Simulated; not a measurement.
# 6 N2 in a periodic box: molecular dynamics

Purpose: to see how the packed molecules move, order and perhaps react. The start is relaxed first. Runs: The molecules were packed at random to 0.802 g/cm³.

Program: an electronic-structure code. Level of theory: DFT PBE+D3(BJ), plane waves, PAW, scalar-relativistic, no spin polarisation. These are calculated values, not measurements.

### Step 1. The system as given

The cell holds 12 atoms (N12): a = 7.034 Å, b = 7.034 Å, c = 7.034 Å, α = 90.00°, β = 90.00°, γ = 90.00°.

Coordinates:

```
CELL_PARAMETERS angstrom
7.03385 0.00000 0.00000
0.00000 7.03385 0.00000
0.00000 0.00000 7.03385
ATOMIC_POSITIONS crystal
N 0.90833 0.91535 0.19140
N 0.76027 0.85603 0.17225
N 0.00483 0.86778 0.75759
N 0.99654 0.02821 0.75844
N 0.17183 0.35075 0.84860
N 0.03241 0.42909 0.86391
N 0.28981 0.33221 0.30915
N 0.20519 0.21000 0.37006
N 0.42597 0.66473 0.10399
N 0.31413 0.71377 0.99961
N 0.56603 0.20403 0.94815
N 0.68803 0.18046 0.84632
```

### Step 2. Relaxing the start

File input.yaml:

```yaml
accuracy: low
crystal:
  lattice:
    - [7.03385, 0.0, 0.0]
    - [0.0, 7.03385, 0.0]
    - [0.0, 0.0, 7.03385]
  atoms:
    - { symbol: "N", position: [0.9083287, 0.9153463, 0.1914002] }
    - { symbol: "N", position: [0.7602658, 0.8560262, 0.1722546] }
    - { symbol: "N", position: [0.0048324, 0.8677783, 0.7575889] }
    - { symbol: "N", position: [-0.0034622, 1.0282106, 0.7584445] }
    - { symbol: "N", position: [0.1718259, 0.3507452, 0.8485963] }
    - { symbol: "N", position: [0.0324128, 0.4290867, 0.8639148] }
    - { symbol: "N", position: [0.289811, 0.3322124, 0.3091513] }
    - { symbol: "N", position: [0.2051873, 0.2099966, 0.3700628] }
    - { symbol: "N", position: [0.425974, 0.6647273, 0.1039888] }
    - { symbol: "N", position: [0.3141337, 0.7137672, -0.0003898] }
    - { symbol: "N", position: [0.5660327, 0.2040305, 0.9481496] }
    - { symbol: "N", position: [0.6880327, 0.1804584, 0.8463242] }
basis:
  ecutwfc: 420.0
kpoints:
  mp_grid: { grid: [1, 1, 1] }
hamiltonian:
  xc: pbe
  dispersion: d3bj
scf:
  occupations: { method: fermi_dirac, width: 0.05 }
  lower_state_search: "off"
relax:
  f_tol: 0.3
  max_steps: 15
  adjacent_minimum: "off"
```

The run is started by

```bash
> dft run input.yaml --threads 1 --pin off --max-ram 3072MiB --backend cpu --events-out ev --progress --plain --runs-dir out
```

The log of the run, shortened:

```text
Warning: RAYON_NUM_THREADS=1 ignored (pool sized by the plan → 1); use --threads N
[...]
Pseudopotentials: kind: paw
Pseudopotential: N, paw, valence charge 5, recommended cutoff 420 eV (normal), N.paw
Functional definition: PBE
[...]
Crystal: 12 atoms, lattice volume = 348.000 Å³
Basis set: ecut = 420 eV, 6859 PW (Γ), exchange–correlation on 96×96×96 points (8 copies of the dense FFT grid, shifted against one another)
Bands: 42, of which v1, the nominal top of the filled ones, is band 30 counted from 1 (29 counted from 0)
Symmetry: 1 space group operations
Space group: P1 (ITA 1), of the structure as read, at distance tolerance 7.0e-5 Å
k-points: 1
[...]
SCF iter   1: F=—  HF=-4607.725131 eV  |F-HF|=—  |Δ(HF+E_count)|=         —  Δρ=3.70e-3  dr2=4.20e-2  ethr=1.77e-3  ⟨swp⟩=6.0  Hψ=177  notcnv=0
[...]
relax step   1: F+E_penalty+E_count = -4607.78030591 eV  Δ(F+E_penalty+E_count) = +0.000e0 eV  max|allowed force component| = 4.100e0 eV/Å  Δτ_max = 0.0000 Å  (6 SCF iters, dr2 threshold 1.00e-4 eV, accepted)
[...]
relax step   4: F+E_penalty+E_count = -4608.57912853 eV  Δ(F+E_penalty+E_count) = -1.543e-1 eV  max|allowed force component| = 9.434e-1 eV/Å  Δτ_max = 0.2000 Å  (7 SCF iters, dr2 threshold 1.00e-4 eV, accepted)
[...]
relax step   5: F+E_penalty+E_count = -4608.63843814 eV  Δ(F+E_penalty+E_count) = -5.931e-2 eV  max|allowed force component| = 3.399e-1 eV/Å  Δτ_max = 0.2000 Å  (7 SCF iters, dr2 threshold 1.00e-4 eV, accepted)
[...]
SCF iter   6: F=—  HF=-4608.673163 eV  |F-HF|=—  |Δ(HF+E_count)|=   3.17e-8  Δρ=1.98e-4  dr2=1.31e-4  ethr=3.91e-7  ⟨swp⟩=2.0  Hψ=62  notcnv=0  defer=7
```

### Step 3. More of the same log: start relaxed

Output, continued:

```text
SCF iter   7: F=—  HF=-4608.673144 eV  |F-HF|=—  |Δ(HF+E_count)|=   1.85e-5  Δρ=6.65e-5  dr2=1.41e-5  ethr=2.19e-7  ⟨swp⟩=2.0  Hψ=46  notcnv=0  defer=7
SCF iter   8: F=—  HF=-4608.673165 eV  |F-HF|=—  |Δ(HF+E_count)|=   2.10e-5  Δρ=1.81e-5  dr2=1.03e-6  ethr=2.35e-8  ⟨swp⟩=2.0  Hψ=47  notcnv=0  defer=7
SCF iter   9: F=—  HF=-4608.673165 eV  |F-HF|=—  |Δ(HF+E_count)|=   2.85e-8  Δρ=7.00e-6  dr2=1.70e-7  ethr=1.72e-9  ⟨swp⟩=2.0  Hψ=61  notcnv=0  defer=7
SCF iter  10: F=-4608.673165 eV  HF=-4608.673165 eV  |F-HF|=2.30e-9  |Δ(HF+E_count)|=   2.53e-8  Δρ=1.62e-6  dr2=6.85e-9  ethr=1.67e-10  ⟨swp⟩=4.0  Hψ=130  notcnv=0
SCF 6 converged in 10 iterations: F = -4608.673165 eV  dr2 = 6.85e-9
relax step   6: F+E_penalty+E_count = -4608.67316520 eV  Δ(F+E_penalty+E_count) = -3.473e-2 eV  max|allowed force component| = 2.989e-1 eV/Å  Δτ_max = 0.2000 Å  (10 SCF iters, accepted)
iter 1 solved again at ethr=2.15e-3 eV; its pass at ethr=3.10e-3 eV (dr2=1.29e0 eV) is discarded
SCF iter   1: F=—  HF=-4608.748385 eV  |F-HF|=—  |Δ(HF+E_count)|=         —  Δρ=3.42e-2  dr2=1.29e0  ethr=2.15e-3  ⟨swp⟩=1.0  Hψ=189  notcnv=0
preconditioner: auto → Resta (q_TF=auto, 2.035 Å⁻¹)  ε∞=2.5  [insulator: Δε(μ)=7.360 eV  Ē_g=12.724 eV  σ=0.050 eV  W_gap=1.00  n_scr=56 (ndim 8)  ℏωp=15.4 eV  f_vac=0.388  D(μ)=0.00/eV (n_scr^D=0)  ε∞_Penn≈2.5  vacuum switching on, ρ_ref=1.2e-2 e/Å³]
SCF iter   2: F=—  HF=-4608.497535 eV  |F-HF|=—  |Δ(HF+E_count)|=   2.51e-1  Δρ=1.55e-2  dr2=2.64e-1  ethr=2.15e-3  ⟨swp⟩=2.0  Hψ=61  notcnv=0
SCF iter   3: F=—  HF=-4608.509943 eV  |F-HF|=—  |Δ(HF+E_count)|=   1.24e-2  Δρ=8.75e-3  dr2=2.31e-1  ethr=4.40e-4  ⟨swp⟩=2.0  Hψ=72  notcnv=0  defer=5
SCF iter   4: F=—  HF=-4608.469643 eV  |F-HF|=—  |Δ(HF+E_count)|=   4.03e-2  Δρ=1.71e-3  dr2=3.32e-3  ethr=3.84e-4  ⟨swp⟩=2.0  Hψ=71  notcnv=0  defer=5
SCF iter   5: F=—  HF=-4608.470113 eV  |F-HF|=—  |Δ(HF+E_count)|=   4.70e-4  Δρ=3.44e-4  dr2=3.78e-4  ethr=5.53e-6  ⟨swp⟩=3.0  Hψ=77  notcnv=0  defer=6
SCF iter   6: F=—  HF=-4608.470083 eV  |F-HF|=—  |Δ(HF+E_count)|=   3.02e-5  Δρ=1.90e-4  dr2=1.21e-4  ethr=6.30e-7  ⟨swp⟩=2.0  Hψ=66  notcnv=0  defer=6
SCF iter   7: F=—  HF=-4608.470092 eV  |F-HF|=—  |Δ(HF+E_count)|=   9.00e-6  Δρ=5.56e-5  dr2=7.98e-6  ethr=2.01e-7  ⟨swp⟩=2.0  Hψ=46  notcnv=0  defer=6
SCF iter   8: F=—  HF=-4608.469991 eV  |F-HF|=—  |Δ(HF+E_count)|=   1.01e-4  Δρ=3.51e-5  dr2=4.43e-6  ethr=1.33e-8  ⟨swp⟩=2.0  Hψ=72  notcnv=0  defer=6
SCF iter   9: F=-4608.469990 eV  HF=-4608.469990 eV  |F-HF|=1.41e-8  |Δ(HF+E_count)|=   6.94e-7  Δρ=5.72e-6  dr2=5.84e-8  ethr=1.67e-10  ⟨swp⟩=3.0  Hψ=165  notcnv=0
SCF 7 converged in 9 iterations: F = -4608.469990 eV  dr2 = 5.84e-8
relax step   7: F+E_penalty+E_count = -4608.46998994 eV  Δ(F+E_penalty+E_count) = +2.032e-1 eV  max|allowed force component| = 4.907e0 eV/Å  Δτ_max = 0.1950 Å  (9 SCF iters, rejected (line search))
iter 1 solved again at ethr=1.07e-3 eV; its pass at ethr=3.10e-3 eV (dr2=6.40e-1 eV) is discarded
SCF iter   1: F=—  HF=-4608.824025 eV  |F-HF|=—  |Δ(HF+E_count)|=         —  Δρ=2.37e-2  dr2=6.40e-1  ethr=1.07e-3  ⟨swp⟩=1.0  Hψ=198  notcnv=0
preconditioner: auto → Resta (q_TF=auto, 2.035 Å⁻¹)  ε∞=2.4  [insulator: Δε(μ)=7.547 eV  Ē_g=12.997 eV  σ=0.050 eV  W_gap=1.00  n_scr=56 (ndim 8)  ℏωp=15.4 eV  f_vac=0.388  D(μ)=0.00/eV (n_scr^D=0)  ε∞_Penn≈2.4  vacuum switching on, ρ_ref=1.2e-2 e/Å³]
SCF iter   2: F=—  HF=-4608.685666 eV  |F-HF|=—  |Δ(HF+E_count)|=   1.38e-1  Δρ=1.03e-2  dr2=1.06e-1  ethr=1.07e-3  ⟨swp⟩=4.0  Hψ=73  notcnv=0
SCF iter   3: F=—  HF=-4608.686088 eV  |F-HF|=—  |Δ(HF+E_count)|=   4.22e-4  Δρ=4.63e-3  dr2=6.95e-2  ethr=1.77e-4  ⟨swp⟩=4.0  Hψ=67  notcnv=0  defer=1
SCF iter   4: F=—  HF=-4608.673645 eV  |F-HF|=—  |Δ(HF+E_count)|=   1.24e-2  Δρ=1.20e-3  dr2=1.90e-3  ethr=1.16e-4  ⟨swp⟩=2.0  Hψ=72  notcnv=0  defer=1
SCF iter   5: F=—  HF=-4608.673760 eV  |F-HF|=—  |Δ(HF+E_count)|=   1.14e-4  Δρ=1.77e-4  dr2=8.40e-5  ethr=3.16e-6  ⟨swp⟩=2.0  Hψ=75  notcnv=0  defer=6
SCF iter   6: F=—  HF=-4608.673699 eV  |F-HF|=—  |Δ(HF+E_count)|=   6.06e-5  Δρ=1.10e-4  dr2=3.94e-5  ethr=1.40e-7  ⟨swp⟩=2.0  Hψ=64  notcnv=0  defer=6
SCF iter   7: F=—  HF=-4608.673694 eV  |F-HF|=—  |Δ(HF+E_count)|=   4.93e-6  Δρ=3.71e-5  dr2=3.95e-6  ethr=6.57e-8  ⟨swp⟩=2.0  Hψ=45  notcnv=0  defer=6
SCF iter   8: F=—  HF=-4608.673694 eV  |F-HF|=—  |Δ(HF+E_count)|=   4.63e-9  Δρ=1.15e-5  dr2=4.10e-7  ethr=6.58e-9  ⟨swp⟩=2.0  Hψ=45  notcnv=0  defer=6
SCF iter   9: F=-4608.673694 eV  HF=-4608.673694 eV  |F-HF|=7.76e-8  |Δ(HF+E_count)|=   2.06e-8  Δρ=5.36e-6  dr2=9.96e-8  ethr=1.67e-10  ⟨swp⟩=4.0  Hψ=132  notcnv=0
SCF 8 converged in 9 iterations: F = -4608.673694 eV  dr2 = 9.96e-8
relax step   8: F+E_penalty+E_count = -4608.67369417 eV  Δ(F+E_penalty+E_count) = -5.290e-4 eV  max|allowed force component| = 1.260e0 eV/Å  Δτ_max = 0.0949 Å  (9 SCF iters, accepted)
iter 1 solved again at ethr=5.50e-4 eV; its pass at ethr=3.10e-3 eV (dr2=3.30e-1 eV) is discarded
SCF iter   1: F=—  HF=-4608.763365 eV  |F-HF|=—  |Δ(HF+E_count)|=         —  Δρ=1.88e-2  dr2=3.44e-1  ethr=5.50e-4  ⟨swp⟩=2.0  Hψ=170  notcnv=0  defer=3
preconditioner: auto → Resta (q_TF=auto, 2.035 Å⁻¹)  ε∞=2.4  [insulator: Δε(μ)=7.629 eV  Ē_g=13.034 eV  σ=0.050 eV  W_gap=1.00  n_scr=56 (ndim 8)  ℏωp=15.4 eV  f_vac=0.390  D(μ)=0.00/eV (n_scr^D=0)  ε∞_Penn≈2.4  vacuum switching on, ρ_ref=1.2e-2 e/Å³]
SCF iter   2: F=—  HF=-4608.701712 eV  |F-HF|=—  |Δ(HF+E_count)|=   6.17e-2  Δρ=8.77e-3  dr2=8.08e-2  ethr=5.50e-4  ⟨swp⟩=3.0  Hψ=78  notcnv=0  defer=3
SCF iter   3: F=—  HF=-4608.699350 eV  |F-HF|=—  |Δ(HF+E_count)|=   2.36e-3  Δρ=4.58e-3  dr2=4.37e-2  ethr=1.35e-4  ⟨swp⟩=2.0  Hψ=74  notcnv=0  defer=3
SCF iter   4: F=—  HF=-4608.692985 eV  |F-HF|=—  |Δ(HF+E_count)|=   6.37e-3  Δρ=8.20e-4  dr2=7.40e-4  ethr=7.28e-5  ⟨swp⟩=2.0  Hψ=78  notcnv=0  defer=3
SCF iter   5: F=—  HF=-4608.693084 eV  |F-HF|=—  |Δ(HF+E_count)|=   9.86e-5  Δρ=2.20e-4  dr2=1.61e-4  ethr=1.23e-6  ⟨swp⟩=3.0  Hψ=68  notcnv=0  defer=3
SCF iter   6: F=-4608.693051 eV  HF=-4608.693058 eV  |F-HF|=7.30e-6  |Δ(HF+E_count)|=   2.55e-5  Δρ=7.61e-5  dr2=1.43e-5  ethr=1.67e-7  ⟨swp⟩=2.0  Hψ=141  notcnv=0
SCF 9 converged in 6 iterations: F = -4608.693051 eV  dr2 = 1.43e-5
relax step   9: F+E_penalty+E_count = -4608.69305096 eV  Δ(F+E_penalty+E_count) = -1.936e-2 eV  max|allowed force component| = 2.043e-1 eV/Å  Δτ_max = 0.1000 Å  (6 SCF iters, dr2 threshold 1.00e-4 eV, accepted)
iter 1 solved again at ethr=2.42e-8 eV; its pass at ethr=3.10e-3 eV (dr2=1.45e-5 eV) is discarded
SCF iter   1: F=—  HF=-4608.693141 eV  |F-HF|=—  |Δ(HF+E_count)|=         —  Δρ=7.64e-5  dr2=1.45e-5  ethr=2.42e-8  ⟨swp⟩=1.0  Hψ=108  notcnv=0  defer=3
preconditioner: auto → Resta (q_TF=auto, 2.035 Å⁻¹)  ε∞=2.4  [insulator: Δε(μ)=7.619 eV  Ē_g=13.020 eV  σ=0.050 eV  W_gap=1.00  n_scr=56 (ndim 8)  ℏωp=15.4 eV  f_vac=0.390  D(μ)=0.00/eV (n_scr^D=0)  ε∞_Penn≈2.4  vacuum switching on, ρ_ref=1.2e-2 e/Å³]
SCF iter   2: F=—  HF=-4608.693058 eV  |F-HF|=—  |Δ(HF+E_count)|=   8.27e-5  Δρ=4.99e-5  dr2=7.18e-6  ethr=2.42e-8  ⟨swp⟩=2.0  Hψ=65  notcnv=0  defer=3
SCF iter   3: F=—  HF=-4608.693058 eV  |F-HF|=—  |Δ(HF+E_count)|=   8.48e-7  Δρ=2.32e-5  dr2=1.00e-6  ethr=1.20e-8  ⟨swp⟩=2.0  Hψ=65  notcnv=0  defer=3
SCF iter   4: F=-4608.693058 eV  HF=-4608.693058 eV  |F-HF|=2.82e-9  |Δ(HF+E_count)|=   2.79e-7  Δρ=5.20e-6  dr2=6.71e-8  ethr=1.67e-10  ⟨swp⟩=3.0  Hψ=170  notcnv=0
SCF 10 converged in 4 iterations: F = -4608.693058 eV  dr2 = 6.71e-8
relax step  10: F+E_penalty+E_count = -4608.69305782 eV  Δ(F+E_penalty+E_count) = -6.860e-6 eV  max|allowed force component| = 2.048e-1 eV/Å  Δτ_max = 0.0000 Å  (4 SCF iters, accepted)
SCF converged after 4 iterations
Free energy (F): -4608.693058 eV
Harris-Foulkes:  -4608.693058 eV  (|F-HF|=2.82e-9)
Internal energy: -4608.693058 eV  (E = F + TS)
E sigma→0 (E₀):  -4608.693058 eV
Fermi energy:    -2.801548 eV
--- Per-component energies (eV) ---
  E_band       = -695.858911
  E_kinetic    = 1503.706910
  E_local      = -5242.666243  (includes V_loc(G=0)·N_el)
  E_nonlocal   = 575.887734
  E_hartree    = 1786.095296
  E_xc         = -690.870218
  E_vxc        = -873.812855  (∫ρ·V_xc dr)
  E_paw        = -1527.935388  (= ΣΔE_a)
  E_vpaw       = -231.165922  (= ΣTr[D̂ρ^β])
  E_aug_tail   = 0.001040  (compensation charges beyond the density's cutoff)
  E_ewald      = -1012.406810
  E_disp       = -0.505380  (pairwise vdW)
  E_smearing   = -0.000000  (= −TS)
  E_closure    = -0.000000  (closes the sum)
  Σ components = -4608.693058   (vs F -4608.693058, Δ=0.00e0)
--- Forces (eV/Å), atoms counted from 1 ---
  atom   1  N     -0.19971580     0.04096495     0.02468876
  atom   2  N      0.19810406    -0.02479368    -0.02570948
  atom   3  N      0.00248247     0.01964065     0.00381611
  atom   4  N      0.00159274    -0.02788896    -0.00861493
  atom   5  N     -0.04894706     0.01221059     0.03419737
  atom   6  N      0.03916336    -0.01326559    -0.02086900
  atom   7  N     -0.01552624    -0.20138251     0.06715207
  atom   8  N      0.01904771     0.20481880    -0.06583514
  atom   9  N     -0.02955142     0.03298614    -0.04586118
  atom  10  N      0.03858639    -0.04007664     0.04648292
  atom  11  N      0.03580571    -0.00609811    -0.09262783
  atom  12  N     -0.04109045     0.00289406     0.08319433
  max |Σ_I F_I| component: 4.85e-5 eV/Å
--- Relaxed structure (10 steps of the walk, 9 accepted, 0 SCFs on fresh bases) ---
  F+E_penalty+E_count = -4608.69305782 eV   max|allowed force component| = 2.048e-1 eV/Å
  atoms:
    - { symbol: N, position: [0.9657480072592166, 0.8971679160520416, 0.18683732853740165] }
    - { symbol: N, position: [0.8166545676380178, 0.9384842079111054, 0.21268885730605072] }
    - { symbol: N, position: [-0.01432343036512857, 0.8001126294746392, 0.659061750774277] }
    - { symbol: N, position: [0.00129121901429689, 0.9432437769356581, 0.7207806700484405] }
    - { symbol: N, position: [0.09662551272044195, 0.3885847841438571, 0.8738659155545918] }
    - { symbol: N, position: [-0.02409704885802161, 0.41829791184798343, 0.9692773164263843] }
    - { symbol: N, position: [0.2739140025754449, 0.34370333356376254, 0.37009963617146996] }
    - { symbol: N, position: [0.27245293196377046, 0.19316203614787517, 0.41426813746980323] }
    - { symbol: N, position: [0.4723802592153534, 0.6727913966986399, 0.07912539778824218] }
    - { symbol: N, position: [0.39336933800286367, 0.7521517395493763, -0.030563423085171106] }
    - { symbol: N, position: [0.5207851269495153, 0.2053630719424023, 0.9276344080603594] }
    - { symbol: N, position: [0.5885743138842292, 0.19932289573265882, 0.7864102049481502] }
```

Wall time 18 s (1 thread of Intel Xeon Platinum 8259CL at 2.50GHz (Skylake/Cascade Lake), shared host); peak memory 0.42 GiB.

Relaxation path:

```csv
step,energy from step 1 (eV/cell),largest force component (eV/Å)
1,0.0000,4.0999
2,-0.5601,1.2441
3,-0.6445,2.6915
4,-0.7988,0.9434
5,-0.8581,0.3399
6,-0.8929,0.2989
7x,-0.6897,4.9074
8,-0.8934,1.2598
9,-0.9127,0.2043
10,-0.9128,0.2048
```

Step 1 is the start. Step 10 solves the same geometry again. 1 step was tried and not accepted (marked x).

The largest move, 0.85 Å, is shared by several atoms, N3 among them.

### Step 4. Run 1

300 steps of 1 fs under a Langevin thermostat at 400 K, from the relaxed start.

File input.yaml:

```yaml
accuracy: low
crystal:
  lattice:
    - [7.03385, 0.0, 0.0]
    - [0.0, 7.03385, 0.0]
    - [0.0, 0.0, 7.03385]
  atoms:
    - { symbol: "N", position: [0.96574801, 0.89716792, 0.18683733] }
    - { symbol: "N", position: [0.81665457, 0.93848421, 0.21268886] }
    - { symbol: "N", position: [-0.01432343, 0.80011263, 0.65906175] }
    - { symbol: "N", position: [0.00129122, 0.94324378, 0.72078067] }
    - { symbol: "N", position: [0.09662551, 0.38858478, 0.87386592] }
    - { symbol: "N", position: [-0.02409705, 0.41829791, 0.96927732] }
    - { symbol: "N", position: [0.273914, 0.34370333, 0.37009964] }
    - { symbol: "N", position: [0.27245293, 0.19316204, 0.41426814] }
    - { symbol: "N", position: [0.47238026, 0.6727914, 0.0791254] }
    - { symbol: "N", position: [0.39336934, 0.75215174, -0.03056342] }
    - { symbol: "N", position: [0.52078513, 0.20536307, 0.92763441] }
    - { symbol: "N", position: [0.58857431, 0.1993229, 0.7864102] }
basis:
  ecutwfc: 420.0
kpoints:
  mp_grid: { grid: [1, 1, 1] }
hamiltonian:
  xc: pbe
  dispersion: d3bj
scf:
  occupations: { method: fermi_dirac, width: 0.05 }
  lower_state_search: "off"
md:
  timestep: 1
  n_steps: 300
  ensemble: nvt_langevin
  temperature: 400.0
  initial_velocities: maxwell_boltzmann
  seed: 877383
  friction: 0.02
```

The run is started by

```bash
> dft run input.yaml --threads 1 --pin off --max-ram 3072MiB --backend cpu --events-out ev --progress --plain --runs-dir out
```

The log of the run, shortened:

```text
Warning: md: disabling space-group detection — thermal motion breaks the input geometry's symmetry, so no spatial operation reduces the k-mesh or symmetrises the density; time reversal is kept, so that k and −k are solved as one point where they differ and the mesh holds both, and exact [...]
Warning: RAYON_NUM_THREADS=1 ignored (pool sized by the plan → 1); use --threads N
[...]
[... 3 set-up lines as earlier in the session ...]
[...]
Crystal: 12 atoms, lattice volume = 348.000 Å³
[...]
md step     4: t =     4.00 fs  T =   254.5 K  F+E_penalty+E_count = -4608.55065419 eV  E_kin = 0.394714 eV  (8 SCF iters)
[...]
md step     8: t =     8.00 fs  T =   356.9 K  F+E_penalty+E_count = -4608.59314523 eV  E_kin = 0.553648 eV  (7 SCF iters)
[...]
md step    12: t =    12.00 fs  T =   348.8 K  F+E_penalty+E_count = -4608.54857387 eV  E_kin = 0.540985 eV  (7 SCF iters)
[...]
md step    16: t =    16.00 fs  T =   381.1 K  F+E_penalty+E_count = -4608.58603294 eV  E_kin = 0.591183 eV  (7 SCF iters)
md step    17: t =    17.00 fs  T =   395.7 K  F+E_penalty+E_count = -4608.54229608 eV  E_kin = 0.613806 eV  (7 SCF iters)
md step    18: t =    18.00 fs  T =   373.0 K  F+E_penalty+E_count = -4608.53690528 eV  E_kin = 0.578501 eV  (7 SCF iters)
```

### Step 5. The log goes on: dynamics from the start

Output, continued, shortened:

```text
md step    19: t =    19.00 fs  T =   388.3 K  F+E_penalty+E_count = -4608.57462970 eV  E_kin = 0.602359 eV  (7 SCF iters)
[...]
md step    37: t =    37.00 fs  T =   501.2 K  F+E_penalty+E_count = -4608.60491161 eV  E_kin = 0.777460 eV  (7 SCF iters)
[...]
md step    55: t =    55.00 fs  T =   367.7 K  F+E_penalty+E_count = -4608.54138096 eV  E_kin = 0.570340 eV  (6 SCF iters)
[...]
  atom   3  N      1.57284897    -0.30529460    -1.06665385
  atom   4  N     -1.37401863     0.33055735     1.48584399
  atom   5  N      2.44142363     0.31471695    -1.80190178
  atom   6  N     -2.44227313    -0.26786425     1.76027150
  atom   7  N     -0.19787310    -0.28791619    -0.22023752
  atom   8  N      0.20536380     0.22879145     0.32398055
[...]
--- MD trajectory: 300 steps, t = 0.0 → 300.0 fs ---
  final state: T = 447.6 K   F+E_penalty+E_count = -4608.36569969 eV   E_kin = 0.694330 eV
```

It took 8.2 min on 1 thread of Intel Xeon Platinum 8259CL at 2.50GHz (Skylake/Cascade Lake), shared host; peak memory 0.43 GiB.

### Step 6. The trajectory

One step in 12; energies are changes from step 0; msd is the mean square displacement from the start, the centre of mass held:

```csv
time (fs),T (K),potential energy change (meV/atom),msd N (Å²)
0.0,367,0.0,0.000
12.0,349,12.0,0.006
24.0,305,10.6,0.023
36.0,498,6.5,0.050
48.0,412,13.4,0.092
60.0,293,11.5,0.138
72.0,354,23.2,0.184
84.0,424,15.6,0.230
96.0,393,20.0,0.266
108.0,424,22.3,0.312
120.0,314,25.0,0.358
132.0,416,15.0,0.387
144.0,260,14.4,0.397
156.0,173,22.3,0.417
168.0,346,20.1,0.434
180.0,359,16.0,0.448
192.0,328,19.7,0.448
204.0,326,23.5,0.451
216.0,292,15.9,0.451
228.0,272,22.3,0.468
240.0,212,25.0,0.491
252.0,377,19.9,0.523
264.0,475,18.5,0.578
276.0,406,20.9,0.644
288.0,439,22.4,0.689
300.0,448,27.3,0.744
```

time (fs), T (K) and a bar:
```
      0.0        367 ##################
     13.0        417 #######################
     26.0        293 ##########
     39.0        473 #############################
     52.0        429 ########################
     65.0        290 ##########
     78.0        417 #######################
     91.0        386 ####################
    104.0        485 ##############################
    117.0        387 ####################
    130.0        412 #######################
    143.0        268 ########
    157.0        190 
    170.0        241 #####
    183.0        261 #######
    196.0        338 ###############
    209.0        301 ###########
    222.0        288 ##########
    235.0        200 #
    248.0        428 ########################
    261.0        438 #########################
    274.0        413 #######################
    287.0        405 ######################
    300.0        448 ##########################
```

Pair distribution over the second half of the run:

```csv
r (Å),g N–N
0.68,0.00
0.84,0.00
1.00,5.56
1.16,7.61
1.32,0.00
1.48,0.00
1.64,0.00
1.80,0.00
1.96,0.00
2.12,0.00
2.28,0.00
2.44,0.00
2.60,0.00
2.76,0.07
2.92,0.43
3.08,0.86
3.24,1.19
3.40,1.54
```

First peaks of g(r) (not always the tallest), and, where a minimum follows, the mean number of second-named atoms round a first-named one up to the next minimum:

```csv
pair,peak (Å),height,minimum (Å),neighbours
N–N,1.08,12.1,1.32,1.0
```

(Continued in part 2 of 2.)
